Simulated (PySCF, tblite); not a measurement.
**C5H9BrSi2: geometry, infrared bands and NMR shifts**

Wanted: the infrared bands and NMR shifts of C5H9BrSi2 (`C=CC#C[Si@](C)([SiH3])Br`), by calculation.

The runs use tblite 0.8.0 and PySCF 2.14.0, with density-fitted response routines of our own; the level of theory stands in each step. All values are computed, except where a source is named. Atoms count from 0, in the outputs and in this text.

## (1) The starting structure

17 atoms, charge 0, multiplicity 1; geometry from: force field or distance geometry start.

Bonds of the start (Å): C0–C1 1.33, C1–C2 1.41, C2–C3 1.21, C3–Si4 1.87, Si4–C5 1.86, Si4–Si6 2.32, Si4–Br7 2.22, C0–H8 1.08, C0–H9 1.09, C1–H10 1.10, C5–H11 1.09, C5–H12 1.10, C5–H13 1.10, Si6–H14 1.49, Si6–H15 1.47, Si6–H16 1.49.

## (2) Geometry optimisation with GFN2-xTB

What the job is given:

```
{"job": {"kind": "relax", "xc": "GFN2-xTB", "basis": "xTB"}, "charge": 0, "multiplicity": 1}
C      3.767000     0.193200    -0.718900
C      3.163400    -0.377400     0.323400
C      1.769200    -0.356300     0.505000
C      0.568200    -0.321000     0.639500
Si    -1.288100    -0.288600     0.878400
C     -2.153000    -1.498900    -0.236600
Si    -2.080000     1.838000     0.419400
Br    -1.725400    -0.831800     2.983900
H      4.841900     0.162100    -0.830700
H      3.181900     0.709100    -1.479500
H      3.761000    -0.891300     1.084300
H     -3.235600    -1.484500    -0.079700
H     -1.808600    -2.518400    -0.033300
H     -1.953200    -1.279800    -1.292200
H     -3.559500     1.893800     0.614800
H     -1.799600     2.208700    -0.977700
H     -1.456600     2.855400     1.316200
```

Run with:

```bash
$ OMP_NUM_THREADS=1 python probes_run.py task.json out
```

One launch serves the whole session: the jobs run in the order shown.

What it wrote:

```text
step      E/eV     max force
  0    -619.46560    1.497
  1    -619.51779    1.059
  2    -619.52784    2.091
  3    -619.55375    0.325
  4    -619.55844    0.212
  5    -619.56250    0.176
  6    -619.56556    0.192
  7    -619.56971    0.201
  8    -619.57215    0.119
  9    -619.57358    0.092
 10    -619.57473    0.093
 11    -619.57622    0.109
 12    -619.57748    0.089
 13    -619.57846    0.091
 14    -619.57924    0.087
 15    -619.58003    0.103
 16    -619.58086    0.093
 17    -619.58160    0.069
 18    -619.58223    0.060
 19    -619.58287    0.086
 20    -619.58357    0.118
 21    -619.58426    0.108
 22    -619.58483    0.065
 23    -619.58526    0.059
 24    -619.58560    0.067
 25    -619.58591    0.058
 26    -619.58625    0.048
 27    -619.58658    0.049
 28    -619.58687    0.042
 29    -619.58711    0.049
 30    -619.58734    0.046
 31    -619.58759    0.043
 32    -619.58787    0.052
 33    -619.58812    0.042
 34    -619.58832    0.038
 35    -619.58850    0.044
 36    -619.58872    0.043
 37    -619.58894    0.033
 38    -619.58912    0.042
 39    -619.58927    0.034
 40    -619.58941    0.031
 41    -619.58958    0.032
 42    -619.58976    0.028
 43    -619.58991    0.029
 44    -619.59000    0.018
 45    -619.59003    0.012
 46    -619.59005    0.012
 47    -619.59008    0.012
 48    -619.59012    0.020
 49    -619.59017    0.024
 50    -619.59023    0.018
 51    -619.59028    0.013
 52    -619.59031    0.011
 53    -619.59034    0.016
 54    -619.59036    0.014
 55    -619.59038    0.009
```

Step by step: (not every step is listed)

| step | energy from step 0 (eV) | largest force (eV/Å) |
| --- | --- | --- |
| 0 | 0.0000 | 1.4974 |
| 1 | -0.0522 | 1.0589 |
| 2 | -0.0622 | 2.0915 |
| 3 | -0.0882 | 0.3249 |
| 4 | -0.0928 | 0.2116 |
| 5 | -0.0969 | 0.1761 |
| 6 | -0.1000 | 0.1921 |
| 7 | -0.1041 | 0.2008 |
| 8 | -0.1065 | 0.1187 |
| 12 | -0.1119 | 0.0886 |
| 16 | -0.1153 | 0.0926 |
| 20 | -0.1180 | 0.1178 |
| 24 | -0.1200 | 0.0672 |
| 28 | -0.1213 | 0.0420 |
| 32 | -0.1223 | 0.0517 |
| 36 | -0.1231 | 0.0435 |
| 40 | -0.1238 | 0.0310 |
| 44 | -0.1244 | 0.0177 |
| 48 | -0.1245 | 0.0202 |
| 50 | -0.1246 | 0.0183 |
| 51 | -0.1247 | 0.0135 |
| 52 | -0.1247 | 0.0114 |
| 53 | -0.1247 | 0.0162 |
| 54 | -0.1248 | 0.0143 |
| 55 | -0.1248 | 0.0086 |

Close pairs (by a distance rule), those that changed most:

| bond | before (Å) | after (Å) | change (Å) |
| --- | --- | --- | --- |
| Si4–Br7 | 2.218 | 2.280 | +0.062 |
| Si4–C5 | 1.859 | 1.902 | +0.043 |
| Si6–H16 | 1.493 | 1.462 | -0.031 |
| Si6–H14 | 1.493 | 1.464 | -0.029 |
| C3–Si4 | 1.872 | 1.846 | -0.026 |
| C1–H10 | 1.096 | 1.083 | -0.012 |
| C0–H9 | 1.089 | 1.078 | -0.012 |
| C5–H13 | 1.096 | 1.086 | -0.010 |

The final coordinates are the input of the step that follows.

## (3) Harmonic vibrations with GFN2-xTB

What the job is given:

```
{"job": {"kind": "ir", "xc": "GFN2-xTB", "basis": "xTB"}, "charge": 0, "multiplicity": 1}
C      3.770291     0.173157    -0.703812
C      3.126064    -0.384157     0.316681
C      1.725506    -0.344492     0.454979
C      0.520004    -0.330297     0.571024
Si    -1.309437    -0.199883     0.782246
C     -2.116904    -1.582505    -0.244896
Si    -2.118023     1.948526     0.449911
Br    -1.632621    -0.836045     2.947547
H      4.842574     0.129457    -0.784911
H      3.243486     0.688666    -1.490045
H      3.656858    -0.901763     1.106577
H     -3.191500    -1.616532    -0.081437
H     -1.714413    -2.559513     0.011227
H     -1.945978    -1.421804    -1.305498
H     -3.565001     2.014243     0.662031
H     -1.830368     2.341377    -0.930886
H     -1.467536     2.893594     1.355421
```

What it wrote:

```text
mode    cm-1     km/mol
  1      15.9      0.02
  2      20.9      0.25
  3      39.0      1.17
  4      58.6      0.87
  5      87.3      2.45
  6     113.2      0.14
  7     124.3      3.38
  8     129.9      4.52
  9     154.9     11.97
 10     204.4     28.46
 11     258.9     27.79
 12     297.1     12.48
 13     310.7     22.94
 14     423.8     44.89
 15     439.1     25.13
 16     461.2      4.20
 17     493.8     17.43
 18     591.0     38.34
 19     652.1      0.80
 20     742.0     72.33
 21     770.7    717.24
 22     789.5    147.70
 23     795.8    146.37
 24     816.3    114.39
 25     821.4     25.21
 26     884.6      8.94
 27     978.8      8.87
 28     989.2     19.79
 29    1120.6     24.80
 30    1264.3      7.48
 31    1374.5     11.28
 32    1401.0      1.69
 33    1478.7      0.27
 34    1481.3      0.97
 35    1654.0      1.30
 36    2249.3    219.61
 37    2255.3    362.81
 38    2262.7     91.94
 39    2276.2    274.99
 40    3023.3     25.49
 41    3028.3     24.46
 42    3038.0     11.09
 43    3041.2     17.64
 44    3104.6     13.86
 45    3135.0     37.69
```

The strongest bands and the atoms that carry them (share of the mass-weighted mode):

| cm⁻¹ | km/mol | atoms |
| --- | --- | --- |
| 771 | 717.2 | H16 32 %, H14 29 %, H15 24 % |
| 790 | 147.7 | H15 53 %, H14 21 %, H16 19 % |
| 796 | 146.4 | H14 41 %, H16 38 %, H15 15 % |
| 816 | 114.4 | H11 43 %, H13 25 %, C5 16 % |
| 2249 | 219.6 | H15 79 %, H14 17 % |
| 2255 | 362.8 | H14 79 %, H15 17 % |
| 2263 | 91.9 | C2 53 %, C3 46 % |
| 2276 | 275.0 | H16 95 % |

## (4) Nuclear shieldings: PBE0/pcSseg-1

Same as in step 3 but for these lines:

```diff
@@ -1,2 +1,2 @@
-{"job": {"kind": "ir", "xc": "GFN2-xTB", "basis": "xTB"}, "charge": 0, "multiplicity": 1}
+{"job": {"kind": "nmr", "xc": "PBE0", "basis": "pcSseg-1"}, "charge": 0, "multiplicity": 1}
 C      3.770291     0.173157    -0.703812
```

Level: GIAO PBE0/pcSseg-1 NMR shielding, non-relativistic, gas phase.

What it wrote:

```text
coarse grid: 68304 points
cycle   1  E = -3347.9043679792  dE = -5.236e-01  |g| = 8.090e-01  |ddm| = 4.122e+00
cycle   2  E = -3347.9048066283  dE = -4.386e-04  |g| = 5.551e-01  |ddm| = 1.061e+00
cycle   3  E = -3347.9631564948  dE = -5.835e-02  |g| = 1.640e-01  |ddm| = 6.852e-01
cycle   4  E = -3347.9685942970  dE = -5.438e-03  |g| = 7.978e-02  |ddm| = 2.028e-01
cycle   5  E = -3347.9701160914  dE = -1.522e-03  |g| = 2.380e-02  |ddm| = 7.608e-02
cycle   6  E = -3347.9702530873  dE = -1.370e-04  |g| = 3.468e-03  |ddm| = 2.121e-02
cycle   7  E = -3347.9702556749  dE = -2.588e-06  |g| = 1.471e-03  |ddm| = 4.076e-03
final grid: 141320 points
cycle   8  E = -3347.9702642192  dE =  1.085e-06  |g| = 2.495e-03  |ddm| = 4.086e-03
cycle   9  E = -3347.9702605790  dE =  3.640e-06  |g| = 4.416e-03  |ddm| = 5.647e-03
cycle  10  E = -3347.9702659126  dE = -5.334e-06  |g| = 1.499e-04  |ddm| = 3.679e-03
cycle  11  E = -3347.9702659192  dE = -6.567e-09  |g| = 2.839e-05  |ddm| = 2.076e-04
cycle  12  E = -3347.9702659193  dE = -1.746e-10  |g| = 1.283e-05  |ddm| = 3.308e-05
converged SCF energy = -3347.9702659193

GIAO shielding tensors (ppm)
atom      isotropic    diamagn.    paramagn.     s11        s22        s33       span
  0 C       47.645     256.403    -208.758    -79.005     56.401    165.539    244.544
  1 C       62.555     262.755    -200.200    -49.473     74.693    162.446    211.920
  2 C       69.495     264.136    -194.641    -24.806    -20.882    254.173    278.979
  3 C       84.681     263.526    -178.845      9.105     23.852    221.086    211.982
  4 Si     350.542     880.679    -530.137    297.705    369.294    384.628     86.923
  5 C      177.581     254.582     -77.001    165.343    175.837    191.564     26.221
  6 Si     456.277     880.397    -424.120    444.255    452.937    471.639     27.384
  7 Br    2569.188    3125.223    -556.035   2341.917   2530.953   2834.693    492.776
  8 H       25.743      27.395      -1.652     22.674     25.443     29.113      6.439
  9 H       25.548      33.684      -8.136     21.520     24.966     30.157      8.637
 10 H       25.517      29.156      -3.639     22.594     25.572     28.384      5.789
 11 H       31.008      28.768       2.240     27.036     28.710     37.278     10.243
 12 H       30.576      30.746      -0.169     26.502     28.764     36.464      9.962
 13 H       31.219      32.483      -1.264     26.849     28.090     38.718     11.869
 14 H       28.162      28.521      -0.359     24.608     26.325     33.552      8.944
 15 H       28.163      29.863      -1.700     24.630     26.031     33.829      9.199
 16 H       28.075      29.138      -1.062     24.728     26.311     33.188      8.460
```

Run time: 1.8 min. Hardware: 1 thread of Arm Neoverse N1, shared host; peak memory 1.1 GiB.

Shifts follow as δ = σ(reference) − σ, with reference shieldings (ppm) from runs at the same level and on the same kind of geometry: 1H TMS 31.72, 13C TMS 186.9, 29Si TMS 349.2, 79Br HBr 2622. The references are single molecules in the gas phase. Atoms listed in one row are averaged.

```csv
atoms,environment,σ (ppm),δ (ppm),δ scaled to CDCl3
C0,terminal =CH2 carbon,47.6,139.3,134.0
C1,alkene CH,62.6,124.4,119.5
C2,alkyne carbon,69.5,117.4,112.7
C3,alkyne carbon,84.7,102.2,97.9
C5,methyl carbon bonded to Si,177.6,9.3,7.2
H10,hydrogen on an alkene CH,25.52,6.20,5.95
H9,hydrogen on a terminal =CH2 carbon,25.55,6.17,5.92
H8,hydrogen on a terminal =CH2 carbon,25.74,5.97,5.74
"H14, H15, H16",hydrogen on a silicon bonded to Si,28.13,3.58,–
"H11, H12, H13",hydrogen on a methyl carbon bonded to Si,30.93,0.78,0.84
Si4,"silicon bonded to 2 C, Br, Si",350.5,-1.4,–
Si6,"silicon bonded to Si, 3 H",456.3,-107.1,–
Br7,bromine bonded to Si,2569,53,–
```

The scaled column applies a straight-line fit of computed shieldings to shifts measured in CDCl3, with any fitted terms for Cl, Br or S neighbours (root-mean-square error 0.16 ppm for H, 1.9 ppm for C).

Charges from the same density, by scheme (e):

```csv
atoms,Mulliken,IAO,Hirshfeld,ESP fit
C0,-0.12,-0.28,-0.07,-0.38
C1,-0.30,-0.16,-0.03,-0.06
C2,0.11,0.01,-0.02,-0.01
C3,-0.35,-0.36,-0.17,-0.21
Si4,0.71,0.75,0.31,0.32
C5,-0.60,-0.70,-0.21,-0.48
Si6,0.26,0.30,0.22,0.18
Br7,-0.39,-0.28,-0.14,-0.19
```

Mayer bond orders: C0–C1 1.91, C1–C2 1.17, C2–C3 2.37, C3–Si4 0.95, Si4–C5 0.97, Si4–Si6 0.90, Si4–Br7 0.87.

Orbitals, density, ELF and potential are computed afterwards from the orbital file.

Frontier orbitals at PBE0/pcSseg-1, with the share of their density that lies nearest to each atom:

```
orbital  energy (eV)                                   lies on
   HOMO        -7.26                 C3 29 %; C0 22 %; C2 17 %
   LUMO        -1.44  C0 23 %; C3 18 %; C1, C2 about 13 % each
```

ELF in a plane through or near 5 of the atoms.

Ten even steps from ' ' (0.00) to '@' (1.00):
```
                                                        
                                                        
                                                        
                              ==%%##..                  
                            ..@@@@@@--  ..              
                            ..@@@@@@++%%@@::            
              ::..    ....    ==##::##@@@@%%            
            --**==..::--==::  --##::##@@@@**            
      ..::::==%%**::==******----%%%%++----              
      %%@@@@**##**::++####**++::--++::                  
    ..@@@@@@--==++  ==**##**==::==**--                  
      @@@@@@**==++  ..====--..--%%%%++--++**::          
      --**++==++==    ....    ::==..  **@@@@%%          
            ......            --++..::##@@@@@@          
                              ::**++::++@@@@**          
                              ..::--::..::--            
                                                        
                                                        
                                                        
                                                        
```
The map spans 15.0 Å across and 10.9 Å up, centred on the molecule. Atoms in the plane (x, y in Å): C0 (-3.8, -0.4), C5 (2.0, 1.7), H8 (-4.9, -0.4), H11 (3.1, 1.8), H12 (1.6, 2.7).

On the surface of density 0.002 e/bohr³ the electrostatic potential runs from -0.88 V near Br7 to 1.16 V near H15.

## (5) What came out

```
                                                              quantity                                value
                             strongest single infrared mode (GFN2-xTB)                 771 cm⁻¹, 717 km/mol
                                          zero-point energy (GFN2-xTB)                        71.0 kcal/mol
                                13C shifts against TMS (PBE0/pcSseg-1)  139.3, 124.4, 117.4, 102.2, 9.3 ppm
1H shifts against TMS (PBE0/pcSseg-1, means over atoms taken as alike)     6.20, 6.17, 5.97, 3.58, 0.78 ppm
                               29Si shifts against TMS (PBE0/pcSseg-1)                     -1.4, -107.1 ppm
                               79Br shifts against HBr (PBE0/pcSseg-1)                               53 ppm
                                 surface potential, least and greatest                   -0.88 V and 1.16 V
```

What this shows: Relaxing lowered the energy by 0.125 eV in 55 steps; the close pair that moved most is Si4–Br7, from 2.218 to 2.280 Å. No mode is imaginary among the 45: a minimum at this level. The strongest single mode, at 771 cm⁻¹, is spread over several atoms, H16, H14, H15 among them. GFN2-xTB is a fitted tight-binding method: band positions and strengths are rough. Its intensities can rank the bands wrongly. The most deshielded carbon is C0 (terminal =CH2 carbon), at 139.3 ppm: an sp2 carbon of a C=C bond. The most deshielded hydrogen is H10 (hydrogen on an alkene CH), at 6.20 ppm: a vinylic proton, deshielded by the sp2 carbon and the C=C anisotropy. At PBE0/pcSseg-1: The widest tensor belongs to Br7: span 493 ppm, with a paramagnetic part of -556 ppm. At PBE0/pcSseg-1, counted by nearest atom on the grid, the HOMO lies on C3 29 %; C0 22 %, the LUMO on C0 23 %; C3 18 %. Spin-orbit coupling is left out, which matters for shieldings and couplings at and beside the heavy atoms.
